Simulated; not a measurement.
# Zr: a trial structure relaxed, part 2 of 3

Aim: relax Zr from this start, Te type (C2/m, No. 12), and see where it ends.

DFT PBE, scalar-relativistic, plane waves, PAW. Earlier steps stand in the parts before.

## 3. Coarse relaxation

The input, input.yaml:

```yaml
crystal:
  lattice:
    - [3.9255314817, -2.1983940506, 0.0]
    - [3.9255314817, 2.1983940506, 0.0]
    - [-0.120943195, 0.0, 3.6689501923]
  atoms:
    - { symbol: Zr, position: [0.676, 0.676, 0.675] }
    - { symbol: Zr, position: [0.324, 0.324, 0.325] }
    - { symbol: Zr, position: [0.0, 0.0, 0.0] }
basis:
  ecutwfc: 420
kpoints:
  mp_grid: { grid: [4, 4, 6] }
hamiltonian:
  xc: pbe
scf:
  occupations: { method: gaussian, width: 0.1 }
  lower_state_search: "off"
output:
  forces: true
  stress: true
  eigenvalues: true
relax:
  adjacent_minimum: "off"
  f_tol: 0.04
  max_steps: 70
  cell: { stress_tol: 0.4 }
```

Output:

```text
Warning: RAYON_NUM_THREADS=1 ignored (pool sized by the plan → 1); use --threads N
Engine: dft, x86_64-unknown-linux-gnu
Pseudopotentials: kind: paw
Pseudopotential: Zr, paw, valence charge 12, recommended cutoff 420 eV (normal), Zr.paw
Functional definition: PBE
  parameter kappa = 0.804
  parameter beta = 0.06672455060314922
  exchange = pbe_x(kappa = kappa, mu = beta*pi^2/3)
  correlation = pbe_c(beta = beta)
Crystal: 3 atoms, lattice volume = 63.325 Å³
Basis set: ecut = 420 eV, 1253 PW (Γ), exchange–correlation on 64×64×50 points (8 copies of the dense FFT grid, shifted against one another)
Bands: 22, of which v1, the nominal top of the filled ones, is band 18 counted from 1 (17 counted from 0)
Symmetry: 4 space group operations
Space group: C2/m (ITA 12), of the structure as read, at distance tolerance 4.0e-5 Å
k-points: 34 of 96
Non-local potential: Zr, projectors of the file, l = 0: 3, l = 1: 2, l = 2: 2, l = 3: 2
PAW form: soft (Blöchl's): semilocal exchange-correlation on the pseudo side does not see the compensation charge
PAW one-centre angular grid: Zr, 590 points (default); XC on 64 Gauss nodes
Initial density: superposition of atomic densities (neutral atoms: chi_scale 0, normalization atom), corrected by the library's trained network
Initial wavefunctions: pseudopotential atomic-orbital guess
Functional: x = pbe(κ = 0.804, μ = 0.2195149727645171), c = pbe(β = 0.06672455060314922)
SCF iter   1: F=—  HF=-12550.252102 eV  |F-HF|=—  |Δ(HF+E_count)|=         —  Δρ=4.74e-3  dr2=1.66e-2  ethr=1.77e-3  ⟨swp⟩=4.2  Hψ=2731  notcnv=0
preconditioner: auto → Kerker (q_TF=auto, 2.483 Å⁻¹)  [metal: Δε(μ)=0.028 eV  Ē_g=2.900 eV  σ=0.100 eV  W_gap=0.15  n_scr=20 (ndim 8)  ℏωp=16.2 eV  f_vac=0.000  D(μ)=4.19/eV (n_scr^D=46)]
SCF iter   2: F=—  HF=-12550.249962 eV  |F-HF|=—  |Δ(HF+E_count)|=   2.14e-3  Δρ=2.84e-3  dr2=6.19e-3  ethr=4.62e-5  ⟨swp⟩=1.3  Hψ=1082  notcnv=0
SCF iter   3: F=—  HF=-12550.248420 eV  |F-HF|=—  |Δ(HF+E_count)|=   1.54e-3  Δρ=4.28e-4  dr2=8.12e-5  ethr=1.72e-5  ⟨swp⟩=2.0  Hψ=967  notcnv=0
SCF iter   4: F=—  HF=-12550.248434 eV  |F-HF|=—  |Δ(HF+E_count)|=   1.39e-5  Δρ=1.38e-4  dr2=2.17e-5  ethr=2.26e-7  ⟨swp⟩=2.6  Hψ=1396  notcnv=0
SCF iter   5: F=—  HF=-12550.248432 eV  |F-HF|=—  |Δ(HF+E_count)|=   1.91e-6  Δρ=4.96e-5  dr2=1.37e-6  ethr=6.02e-8  ⟨swp⟩=2.0  Hψ=942  notcnv=0
SCF iter   6: F=-12550.248432 eV  HF=-12550.248432 eV  |F-HF|=1.35e-8  |Δ(HF+E_count)|=   8.49e-8  Δρ=1.31e-5  dr2=7.74e-8  ethr=2.78e-10  ⟨swp⟩=3.2  Hψ=2735  notcnv=0
SCF 1 converged in 6 iterations: F = -12550.248432 eV  dr2 = 7.74e-8
relax step   1: F+E_penalty+E_count = -12550.24843184 eV  Δ(F+E_penalty+E_count) = +0.000e0 eV  max|allowed force component| = 6.170e-1 eV/Å  Δτ_max = 0.0000 Å  P = +9.019 GPa  Ω = 63.325 Å³  (6 SCF iters, dr2 threshold 1.00e-7 eV, accepted)
Crystal: 3 atoms, lattice volume = 67.953 Å³
Basis set: ecut = 420 eV, 1325 PW (Γ), exchange–correlation on 64×64×50 points (8 copies of the dense FFT grid, shifted against one another)
Initial density: handed on by an earlier stage of this run
Initial wavefunctions: those handed on with the density
iter 1 solved again at ethr=2.13e-4 eV; its pass at ethr=3.10e-3 eV (dr2=7.66e-2 eV) is discarded
SCF iter   1: F=—  HF=-12550.728918 eV  |F-HF|=—  |Δ(HF+E_count)|=         —  Δρ=8.34e-3  dr2=7.67e-2  ethr=2.13e-4  ⟨swp⟩=1.0  Hψ=4371  notcnv=0
preconditioner: auto → Kerker (q_TF=auto, 2.454 Å⁻¹)  [metal: Δε(μ)=0.017 eV  Ē_g=2.707 eV  σ=0.100 eV  W_gap=0.10  n_scr=20 (ndim 8)  ℏωp=15.6 eV  f_vac=0.000  D(μ)=5.60/eV (n_scr^D=68)]
SCF iter   2: F=—  HF=-12550.717151 eV  |F-HF|=—  |Δ(HF+E_count)|=   1.18e-2  Δρ=4.73e-3  dr2=2.52e-2  ethr=2.13e-4  ⟨swp⟩=1.1  Hψ=753  notcnv=0
SCF iter   3: F=—  HF=-12550.711869 eV  |F-HF|=—  |Δ(HF+E_count)|=   5.28e-3  Δρ=1.16e-3  dr2=2.12e-3  ethr=7.00e-5  ⟨swp⟩=2.0  Hψ=943  notcnv=0
SCF iter   4: F=—  HF=-12550.711604 eV  |F-HF|=—  |Δ(HF+E_count)|=   2.64e-4  Δρ=3.74e-4  dr2=7.80e-5  ethr=5.88e-6  ⟨swp⟩=2.0  Hψ=936  notcnv=0
SCF iter   5: F=—  HF=-12550.711599 eV  |F-HF|=—  |Δ(HF+E_count)|=   5.36e-6  Δρ=5.50e-5  dr2=1.89e-6  ethr=2.17e-7  ⟨swp⟩=2.4  Hψ=1015  notcnv=0
SCF iter   6: F=-12550.711599 eV  HF=-12550.711599 eV  |F-HF|=3.05e-9  |Δ(HF+E_count)|=   1.21e-7  Δρ=1.05e-5  dr2=6.83e-8  ethr=8.33e-10  ⟨swp⟩=5.6  Hψ=3414  notcnv=0
SCF 2 converged in 6 iterations: F = -12550.711599 eV  dr2 = 6.83e-8
relax step   2: F+E_penalty+E_count = -12550.71159914 eV  Δ(F+E_penalty+E_count) = -4.632e-1 eV  max|allowed force component| = 1.446e-1 eV/Å  Δτ_max = 0.0551 Å  P = +1.341 GPa  Ω = 67.953 Å³  energy of the carried Pulay correction = -6.332e-4 eV  (6 SCF iters, dr2 threshold 3.00e-7 eV, accepted)
Crystal: 3 atoms, lattice volume = 67.838 Å³
Basis set: ecut = 420 eV, 1313 PW (Γ), exchange–correlation on 64×64×50 points (8 copies of the dense FFT grid, shifted against one another)
iter 1 solved again at ethr=6.02e-5 eV; its pass at ethr=3.10e-3 eV (dr2=2.17e-2 eV) is discarded
SCF iter   1: F=—  HF=-12551.007438 eV  |F-HF|=—  |Δ(HF+E_count)|=         —  Δρ=5.53e-3  dr2=2.21e-2  ethr=6.02e-5  ⟨swp⟩=1.1  Hψ=4387  notcnv=0
preconditioner: auto → Kerker (q_TF=auto, 2.455 Å⁻¹)  [metal: Δε(μ)=0.036 eV  Ē_g=2.677 eV  σ=0.100 eV  W_gap=0.20  n_scr=20 (ndim 8)  ℏωp=15.6 eV  f_vac=0.000  D(μ)=3.55/eV (n_scr^D=32)]
SCF iter   2: F=—  HF=-12551.004192 eV  |F-HF|=—  |Δ(HF+E_count)|=   3.25e-3  Δρ=3.29e-3  dr2=8.03e-3  ethr=6.02e-5  ⟨swp⟩=1.0  Hψ=756  notcnv=0
SCF iter   3: F=—  HF=-12551.002502 eV  |F-HF|=—  |Δ(HF+E_count)|=   1.69e-3  Δρ=3.69e-4  dr2=7.53e-5  ethr=2.23e-5  ⟨swp⟩=2.0  Hψ=955  notcnv=0
SCF iter   4: F=—  HF=-12551.002510 eV  |F-HF|=—  |Δ(HF+E_count)|=   8.38e-6  Δρ=1.49e-4  dr2=2.82e-5  ethr=2.09e-7  ⟨swp⟩=2.1  Hψ=974  notcnv=0
SCF iter   5: F=—  HF=-12551.002508 eV  |F-HF|=—  |Δ(HF+E_count)|=   1.86e-6  Δρ=3.00e-5  dr2=5.97e-7  ethr=7.82e-8  ⟨swp⟩=2.0  Hψ=926  notcnv=0
SCF iter   6: F=-12551.002508 eV  HF=-12551.002508 eV  |F-HF|=2.90e-9  |Δ(HF+E_count)|=   8.50e-8  Δρ=5.66e-6  dr2=1.39e-8  ethr=8.33e-10  ⟨swp⟩=5.3  Hψ=3280  notcnv=0
SCF 3 converged in 6 iterations: F = -12551.002508 eV  dr2 = 1.39e-8
relax step   3: F+E_penalty+E_count = -12551.00250837 eV  Δ(F+E_penalty+E_count) = -2.909e-1 eV  max|allowed force component| = 1.781e-2 eV/Å  Δτ_max = 0.0188 Å  P = +1.148 GPa  Ω = 67.838 Å³  energy of the carried Pulay correction = -6.180e-4 eV  (6 SCF iters, dr2 threshold 3.00e-7 eV, accepted)
Crystal: 3 atoms, lattice volume = 67.661 Å³
Basis set: ecut = 420 eV, 1323 PW (Γ), exchange–correlation on 64×64×50 points (8 copies of the dense FFT grid, shifted against one another)
iter 1 solved again at ethr=1.40e-5 eV; its pass at ethr=3.10e-3 eV (dr2=5.03e-3 eV) is discarded
SCF iter   1: F=—  HF=-12551.199023 eV  |F-HF|=—  |Δ(HF+E_count)|=         —  Δρ=3.23e-3  dr2=5.60e-3  ethr=1.40e-5  ⟨swp⟩=2.4  Hψ=5047  notcnv=0
preconditioner: auto → Kerker (q_TF=auto, 2.456 Å⁻¹)  [metal: Δε(μ)=0.006 eV  Ē_g=2.646 eV  σ=0.100 eV  W_gap=0.04  n_scr=14 (ndim 8)  ℏωp=15.6 eV  f_vac=0.000  D(μ)=4.65/eV (n_scr^D=46)]
SCF iter   2: F=—  HF=-12551.198254 eV  |F-HF|=—  |Δ(HF+E_count)|=   7.69e-4  Δρ=1.87e-3  dr2=1.94e-3  ethr=1.40e-5  ⟨swp⟩=1.0  Hψ=748  notcnv=0
SCF iter   3: F=—  HF=-12551.197856 eV  |F-HF|=—  |Δ(HF+E_count)|=   3.98e-4  Δρ=2.08e-4  dr2=4.11e-5  ethr=5.39e-6  ⟨swp⟩=2.2  Hψ=927  notcnv=0
SCF iter   4: F=—  HF=-12551.197851 eV  |F-HF|=—  |Δ(HF+E_count)|=   4.29e-6  Δρ=9.44e-5  dr2=9.34e-6  ethr=1.14e-7  ⟨swp⟩=2.0  Hψ=958  notcnv=0
SCF iter   5: F=-12551.197851 eV  HF=-12551.197851 eV  |F-HF|=1.06e-7  |Δ(HF+E_count)|=   4.76e-7  Δρ=2.51e-5  dr2=1.73e-7  ethr=8.33e-10  ⟨swp⟩=3.4  Hψ=3089  notcnv=0
SCF 4 converged in 5 iterations: F = -12551.197851 eV  dr2 = 1.73e-7
relax step   4: F+E_penalty+E_count = -12551.19785100 eV  Δ(F+E_penalty+E_count) = -1.953e-1 eV  max|allowed force component| = 8.401e-3 eV/Å  Δτ_max = 0.0015 Å  P = +1.074 GPa  Ω = 67.661 Å³  energy of the carried Pulay correction = -5.946e-4 eV  (5 SCF iters, dr2 threshold 3.00e-7 eV, accepted)
Crystal: 3 atoms, lattice volume = 68.576 Å³
Basis set: ecut = 420 eV, 1359 PW (Γ), exchange–correlation on 64×64×50 points (8 copies of the dense FFT grid, shifted against one another)
iter 1 solved again at ethr=8.64e-6 eV; its pass at ethr=3.10e-3 eV (dr2=3.11e-3 eV) is discarded
SCF iter   1: F=—  HF=-12551.253936 eV  |F-HF|=—  |Δ(HF+E_count)|=         —  Δρ=2.23e-3  dr2=3.37e-3  ethr=8.64e-6  ⟨swp⟩=2.2  Hψ=4905  notcnv=0
preconditioner: auto → Kerker (q_TF=auto, 2.450 Å⁻¹)  [metal: Δε(μ)=0.024 eV  Ē_g=2.600 eV  σ=0.100 eV  W_gap=0.14  n_scr=14 (ndim 8)  ℏωp=15.5 eV  f_vac=0.000  D(μ)=4.88/eV (n_scr^D=56)]
SCF iter   2: F=—  HF=-12551.253389 eV  |F-HF|=—  |Δ(HF+E_count)|=   5.48e-4  Δρ=1.27e-3  dr2=1.06e-3  ethr=8.64e-6  ⟨swp⟩=1.0  Hψ=748  notcnv=0
SCF iter   3: F=—  HF=-12551.253157 eV  |F-HF|=—  |Δ(HF+E_count)|=   2.31e-4  Δρ=3.65e-4  dr2=2.42e-4  ethr=2.94e-6  ⟨swp⟩=2.1  Hψ=926  notcnv=0
SCF iter   4: F=—  HF=-12551.253126 eV  |F-HF|=—  |Δ(HF+E_count)|=   3.17e-5  Δρ=9.37e-5  dr2=3.63e-6  ethr=6.73e-7  ⟨swp⟩=2.0  Hψ=914  notcnv=0
SCF iter   5: F=-12551.253126 eV  HF=-12551.253126 eV  |F-HF|=2.80e-8  |Δ(HF+E_count)|=   3.77e-7  Δρ=1.68e-5  dr2=9.53e-8  ethr=8.33e-10  ⟨swp⟩=3.3  Hψ=3070  notcnv=0
SCF 5 converged in 5 iterations: F = -12551.253126 eV  dr2 = 9.53e-8
relax step   5: F+E_penalty+E_count = -12551.25312595 eV  Δ(F+E_penalty+E_count) = -5.527e-2 eV  max|allowed force component| = 8.356e-3 eV/Å  Δτ_max = 0.0062 Å  P = -0.348 GPa  Ω = 68.576 Å³  energy of the carried Pulay correction = -7.150e-4 eV  (5 SCF iters, dr2 threshold 3.00e-7 eV, accepted)
Crystal: 3 atoms, lattice volume = 68.105 Å³
Basis set: ecut = 420 eV, 1337 PW (Γ), exchange–correlation on 64×64×50 points (8 copies of the dense FFT grid, shifted against one another)
iter 1 solved again at ethr=1.18e-5 eV; its pass at ethr=3.10e-3 eV (dr2=4.24e-3 eV) is discarded
SCF iter   1: F=—  HF=-12551.260180 eV  |F-HF|=—  |Δ(HF+E_count)|=         —  Δρ=2.18e-3  dr2=4.57e-3  ethr=1.18e-5  ⟨swp⟩=2.4  Hψ=4915  notcnv=0
preconditioner: auto → Kerker (q_TF=auto, 2.453 Å⁻¹)  [metal: Δε(μ)=0.014 eV  Ē_g=2.608 eV  σ=0.100 eV  W_gap=0.08  n_scr=10 (ndim 8)  ℏωp=15.6 eV  f_vac=0.000  D(μ)=5.52/eV (n_scr^D=68)]
SCF iter   2: F=—  HF=-12551.259391 eV  |F-HF|=—  |Δ(HF+E_count)|=   7.89e-4  Δρ=1.17e-3  dr2=1.22e-3  ethr=1.18e-5  ⟨swp⟩=1.2  Hψ=755  notcnv=0
SCF iter   3: F=—  HF=-12551.259122 eV  |F-HF|=—  |Δ(HF+E_count)|=   2.69e-4  Δρ=4.22e-4  dr2=3.14e-4  ethr=3.40e-6  ⟨swp⟩=2.1  Hψ=929  notcnv=0
SCF iter   4: F=—  HF=-12551.259082 eV  |F-HF|=—  |Δ(HF+E_count)|=   3.98e-5  Δρ=9.47e-5  dr2=3.65e-6  ethr=8.71e-7  ⟨swp⟩=2.0  Hψ=909  notcnv=0
SCF iter   5: F=—  HF=-12551.259084 eV  |F-HF|=—  |Δ(HF+E_count)|=   1.64e-6  Δρ=1.40e-5  dr2=9.36e-8  ethr=8.33e-10  ⟨swp⟩=3.6  Hψ=3118  notcnv=0
SCF iter   6: F=-12551.259084 eV  HF=-12551.259084 eV  |F-HF|=6.00e-11  |Δ(HF+E_count)|=   2.92e-8  Δρ=1.75e-6  dr2=1.60e-9  ethr=2.60e-10  ⟨swp⟩=2.0  Hψ=2281  notcnv=0
SCF 6 converged in 6 iterations: F = -12551.259084 eV  dr2 = 1.60e-9
relax step   6: F+E_penalty+E_count = -12551.25908400 eV  Δ(F+E_penalty+E_count) = -5.958e-3 eV  max|allowed force component| = 2.474e-2 eV/Å  Δτ_max = 0.0151 Å  P = +0.188 GPa  Ω = 68.105 Å³  energy of the carried Pulay correction = -6.532e-4 eV  (6 SCF iters, dr2 threshold 3.00e-7 eV, accepted)
Crystal: 3 atoms, lattice volume = 68.307 Å³
Basis set: ecut = 420 eV, 1343 PW (Γ), exchange–correlation on 64×64×50 points (8 copies of the dense FFT grid, shifted against one another)
iter 1 solved again at ethr=4.66e-6 eV; its pass at ethr=3.10e-3 eV (dr2=1.68e-3 eV) is discarded
SCF iter   1: F=—  HF=-12551.262284 eV  |F-HF|=—  |Δ(HF+E_count)|=         —  Δρ=1.31e-3  dr2=1.69e-3  ethr=4.66e-6  ⟨swp⟩=1.7  Hψ=4424  notcnv=0
preconditioner: auto → Kerker (q_TF=auto, 2.452 Å⁻¹)  [metal: Δε(μ)=0.030 eV  Ē_g=2.604 eV  σ=0.100 eV  W_gap=0.17  n_scr=10 (ndim 8)  ℏωp=15.6 eV  f_vac=0.000  D(μ)=5.52/eV (n_scr^D=64)]
SCF iter   2: F=—  HF=-12551.262098 eV  |F-HF|=—  |Δ(HF+E_count)|=   1.86e-4  Δρ=7.13e-4  dr2=3.98e-4  ethr=4.66e-6  ⟨swp⟩=1.9  Hψ=814  notcnv=0
SCF iter   3: F=—  HF=-12551.262057 eV  |F-HF|=—  |Δ(HF+E_count)|=   4.10e-5  Δρ=3.02e-4  dr2=9.30e-5  ethr=1.11e-6  ⟨swp⟩=1.9  Hψ=849  notcnv=0
SCF iter   4: F=—  HF=-12551.262050 eV  |F-HF|=—  |Δ(HF+E_count)|=   7.40e-6  Δρ=5.34e-5  dr2=1.57e-6  ethr=2.58e-7  ⟨swp⟩=2.0  Hψ=914  notcnv=0
SCF iter   5: F=-12551.262050 eV  HF=-12551.262050 eV  |F-HF|=3.44e-9  |Δ(HF+E_count)|=   5.98e-8  Δρ=7.68e-6  dr2=3.51e-8  ethr=8.33e-10  ⟨swp⟩=5.1  Hψ=3380  notcnv=0
SCF 7 converged in 5 iterations: F = -12551.262050 eV  dr2 = 3.51e-8
relax step   7: F+E_penalty+E_count = -12551.26204983 eV  Δ(F+E_penalty+E_count) = -2.966e-3 eV  max|allowed force component| = 6.756e-3 eV/Å  Δτ_max = 0.0134 Å  P = -0.088 GPa  Ω = 68.307 Å³  energy of the carried Pulay correction = -6.798e-4 eV  (5 SCF iters, dr2 threshold 3.00e-7 eV, accepted)
Basis set: ecut = 420 eV, 1343 PW (Γ), exchange–correlation on 72×72×48 points (8 copies of the dense FFT grid, shifted against one another)
Initial wavefunctions: pseudopotential atomic-orbital guess (no wavefunctions were taken with the density)
iter 1 solved again at ethr=4.23e-8 eV; its pass at ethr=3.10e-3 eV (dr2=1.52e-5 eV) is discarded
SCF iter   1: F=—  HF=-12551.265806 eV  |F-HF|=—  |Δ(HF+E_count)|=         —  Δρ=2.64e-4  dr2=5.10e-6  ethr=4.23e-8  ⟨swp⟩=3.0  Hψ=5034  notcnv=0
preconditioner: auto → Kerker (q_TF=auto, 2.452 Å⁻¹)  [metal: Δε(μ)=0.028 eV  Ē_g=2.605 eV  σ=0.100 eV  W_gap=0.16  n_scr=10 (ndim 8)  ℏωp=15.6 eV  f_vac=0.000  D(μ)=5.53/eV (n_scr^D=64)]
SCF iter   2: F=—  HF=-12551.265820 eV  |F-HF|=—  |Δ(HF+E_count)|=   1.38e-5  Δρ=1.42e-4  dr2=1.49e-6  ethr=1.42e-8  ⟨swp⟩=1.0  Hψ=748  notcnv=0
SCF iter   3: F=—  HF=-12551.265825 eV  |F-HF|=—  |Δ(HF+E_count)|=   5.79e-6  Δρ=5.08e-6  dr2=1.11e-8  ethr=4.15e-9  ⟨swp⟩=3.0  Hψ=1412  notcnv=0
SCF iter   4: F=—  HF=-12551.265825 eV  |F-HF|=—  |Δ(HF+E_count)|=   4.59e-9  Δρ=1.62e-6  dr2=3.78e-9  ethr=5.33e-12  ⟨swp⟩=4.1  Hψ=2777  notcnv=0
SCF iter   5: F=-12551.265825 eV  HF=-12551.265825 eV  |F-HF|=5.84e-10  |Δ(HF+E_count)|=  2.46e-10  Δρ=6.68e-7  dr2=7.31e-10  ethr=5.33e-12  ⟨swp⟩=3.9  Hψ=2203  notcnv=0
SCF 8 converged in 5 iterations: F = -12551.265825 eV  dr2 = 7.31e-10
relax step   8: F+E_penalty+E_count = -12551.26582534 eV  Δ(F+E_penalty+E_count) = -3.776e-3 eV  max|allowed force component| = 6.739e-3 eV/Å  Δτ_max = 0.0000 Å  P = -0.029 GPa  Ω = 68.307 Å³  stress off target by 3.77e-1 GPa  SCF on the basis re-selected at this cell (its energy is not comparable with the rows above)  (5 SCF iters)
basis re-selected at this cell: Δ(F+E_penalty+E_count) = -3.776e-3 eV, ΔP = +0.059 GPa vs the last step (what re-selecting the basis moved, of the pressure what is left beyond the Pulay correction that the steps carried, after the strain that the cell walked since its last selection, with what the two solves' SCF thresholds leave and, on support functions, any second-order correction that the steps lacked; it is no measure of the basis error at this ecutwfc). The dense FFT grid was sized anew with the basis: this SCF ran on 36×36×24 points, the steps before it on 32×32×25, so part of this shift can come from that change (see relax.cell in the input reference). This SCF's stress stands 3.77e-1 GPa from its target on what of the cell is left free (relax.cell.stress_tol is 4.00e-1 GPa) and its largest allowed force component is 6.74e-3 eV/Å (relax.f_tol is 4.00e-2 eV/Å): within both
SCF converged after 5 iterations
Free energy (F): -12551.265825 eV
Harris-Foulkes:  -12551.265825 eV  (|F-HF|=5.84e-10)
Internal energy: -12551.238197 eV  (E = F + TS)
E sigma→0 (E₀):  -12551.252011 eV
Entropy (-TS):   -0.027628 eV (-9.209 meV/atom)
Fermi energy:    14.087325 eV
--- Per-component energies (eV) ---
  E_band       = -274.689000
  E_kinetic    = 1000.111886
  E_local      = -1851.345842  (includes V_loc(G=0)·N_el)
  E_nonlocal   = 243.024438
  E_hartree    = 574.189247
  E_xc         = -484.783512
  E_vxc        = -572.616471  (∫ρ·V_xc dr)
  E_paw        = -8862.848280  (= ΣΔE_a)
  E_vpaw       = -242.241566  (= ΣTr[D̂ρ^β])
  E_aug_tail   = 0.000075  (compensation charges beyond the density's cutoff)
  E_ewald      = -3169.586209
  E_smearing   = -0.027628  (= −TS)
  E_closure    = -0.000000  (closes the sum)
  Σ components = -12551.265825   (vs F -12551.265825, Δ=0.00e0)
--- Forces (eV/Å), atoms counted from 1 ---
  atom   1  Zr     0.00160246     0.00000000    -0.00673890
  atom   2  Zr    -0.00160246    -0.00000000     0.00673890
  atom   3  Zr    -0.00000000    -0.00000000     0.00000000
  max |Σ_I F_I| component: 8.67e-19 eV/Å
--- Stress (GPa, compression-positive) ---
        0.066062      -0.000000      -0.215585
       -0.000000       0.117469      -0.000000
       -0.215585      -0.000000      -0.271513
  P = ⅓ Tr σ = -0.0293 GPa (-0.293 kbar)
--- Band table (eV; the first three rows and the last of 34) ---
  k-point 0: bands = ["-34.3441", "-34.1548", "-34.1512", "-12.5598", "-12.5583", "-12.5427", "-12.5413", "-11.9860", "-11.9814", "-11.8469", "-11.8278", "-11.8198", "8.6879", "12.7573", "12.7748", "13.6283", "13.6292", "13.7976", "13.8010", "15.0699", "15.0719", "15.5732"]
  k-point 1: bands = ["-34.3170", "-34.1632", "-34.1208", "-12.6065", "-12.5553", "-12.4458", "-12.4346", "-12.1865", "-12.0996", "-12.0398", "-11.8546", "-11.8429", "9.3039", "12.8343", "12.9508", "13.1047", "13.6512", "13.8226", "14.0236", "14.6939", "14.9418", "16.0531"]
  k-point 2: bands = ["-34.2541", "-34.1678", "-34.0803", "-12.6063", "-12.5229", "-12.5138", "-12.4210", "-12.3771", "-12.2784", "-12.2473", "-11.9414", "-11.9189", "10.8276", "11.8191", "11.9422", "13.3286", "13.4442", "13.7065", "13.8539", "14.1034", "16.8791", "17.6150"]
  k-point 33: bands = ["-34.1728", "-34.1421", "-34.1382", "-12.8603", "-12.6500", "-12.6462", "-12.4095", "-12.4057", "-12.1854", "-12.0757", "-12.0732", "-11.8673", "11.2341", "12.6598", "12.6729", "12.9033", "12.9176", "13.0520", "14.4596", "14.4761", "15.9744", "17.3692"]
--- Relaxed structure (7 steps of the walk, 7 accepted, 1 SCFs on fresh bases) ---
  F+E_penalty+E_count = -12551.26582534 eV   max|allowed force component| = 6.739e-3 eV/Å   (the final SCF, on the basis selected at the relaxed cell)
  cell:  # Å, volume = 68.3072 Å³
    - [4.426450561265806, -2.482422586329004, -0.01264652230173032]
    - [4.426450561265806, 2.482422586329004, -0.01264652230173032]
    - [-0.14819611982017686, 3.187190502524494e-32, 3.108595537332553]
  atoms:
    - { symbol: Zr, position: [0.6665799636103361, 0.6665799636103361, 0.6678081310614408] }
    - { symbol: Zr, position: [0.3334200363896638, 0.3334200363896638, 0.3321918689385592] }
    - { symbol: Zr, position: [-1.5650905716569413e-19, -1.56509057165695e-19, -1.88079096131566e-37] }
```

It took 20 s on 1 thread of an x86-64 CPU, shared host; peak memory 0.43 GiB.

The steps of the relaxation:

```
step  energy from step 1 (eV/cell)  largest force component (eV/Å)  pressure (GPa)  volume (Å³)
   1                        0.0000                          0.6170            9.02        63.33
   2                       -0.4632                          0.1446            1.34        67.95
   3                       -0.7541                          0.0178            1.15        67.84
   4                       -0.9494                          0.0084            1.07        67.66
   5                       -1.0047                          0.0084           -0.35        68.58
   6                       -1.0107                          0.0247            0.19        68.10
   7                       -1.0136                          0.0068           -0.09        68.31
   8                       -1.0174                          0.0067           -0.03        68.31
```

Step 1 is the start. Step 8 repeats the geometry before it on a plane-wave basis chosen anew for that cell, so its energy need not be comparable with the rows above.

Lengths and angles in the start's conventional setting:

|  | before | after | change |
| --- | --- | --- | --- |
| a (Å) | 7.851 | 8.853 | +12.8 % |
| b (Å) | 4.397 | 4.965 | +12.9 % |
| c (Å) | 3.671 | 3.112 | -15.2 % |
| β (°) | 91.89 | 92.89 | +1.1 % |
| volume (Å³/atom) | 21.11 | 22.77 | +7.9 % |
| shortest distance (Å) | 2.774 | 3.078 | +11.0 % |
| space group (0.01 Å) | C2/m | C2/m | same |

The run keeps the 4 symmetry operations of the start, so it could not have lowered the symmetry.

(Part 2 of 3 ends here.)
